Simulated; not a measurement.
# MgSe: a single-point run

Wanted: a converged single-point run for MgSe, and a check of what comes out. The structure is shown as the input types it.

Computed with an electronic-structure code (DFT, r2SCAN, PAW with the program's default frozen-core files, scalar-relativistic, unless a step's input says otherwise).

## 1. The system as given

Symmetry: R3m, No. 160, trigonal system. Conventional cell: a = 4.199 Å, b = 4.199 Å, c = 10.285 Å, α = 90.00°, β = 90.00°, γ = 120.00°. Mg (site symmetry 3m) has 4 Se at 2.11 to 2.76 Å as nearest neighbours. Se (site symmetry 3m) has 4 Mg at 2.11 to 2.76 Å as nearest neighbours.

Structure file:

```cif
data_structure
_symmetry_space_group_name_H-M 'P 1'
_symmetry_Int_Tables_number 1
_cell_length_a 4.1987
_cell_length_b 4.1987
_cell_length_c 4.1987
_cell_angle_alpha 60.000
_cell_angle_beta 60.000
_cell_angle_gamma 60.000
_cell_volume 52.34
loop_
_atom_site_label
_atom_site_type_symbol
_atom_site_fract_x
_atom_site_fract_y
_atom_site_fract_z
_atom_site_occupancy
Mg1 Mg 0.97750 0.97750 0.97750 1
Se1 Se 0.77250 0.77250 0.77250 1
```

## 2. The calculation

Input file input.yaml:

```yaml
crystal:
  lattice:
    - [0.0, 2.9689276942, 2.9689276942]
    - [2.9689276942, 0.0, 2.9689276942]
    - [2.9689276942, 2.9689276942, 0.0]
  atoms:
    - { symbol: Mg, position: [-0.0225, -0.0225, -0.0225] }
    - { symbol: Se, position: [0.7725, 0.7725, 0.7725] }
kpoints:
  mp_grid: { grid: [7, 7, 7] }
scf:
  occupations: { method: fermi_dirac, width: 0.03 }
  max_iter: 80
hamiltonian:
  xc: r2scan
  pseudopotentials: { kind: paw }
output:
  forces: true
  stress: true
  eigenvalues: true
  efg: { contact_densities: true }
  populations: true
basis:
  ecutwfc: "520 ev"
```

Run with:

```sh
$ dft run input.yaml --threads 1 --pin off --max-ram 2048MiB --backend cpu --events-out ev --progress --plain --runs-dir out
```

Q: Will this input give a usable result? If not, why, and what should change?

The program refused the input before any cycle. The line that matters: «line 24 column 12: unknown unit factor `ev` — a unit is read by its exact case: `eV` is a unit here, `ev` is not»

In the input, basis.ecutwfc is 520 ev. The trouble is the unit typed with the number.

The cure: delete basis.ecutwfc (the default then holds).

Cost: the run behind this (2 atoms in its input) lasted 0.02 s of wall time on one thread of Arm Neoverse V2. The host was shared with other jobs. The program was a development build.
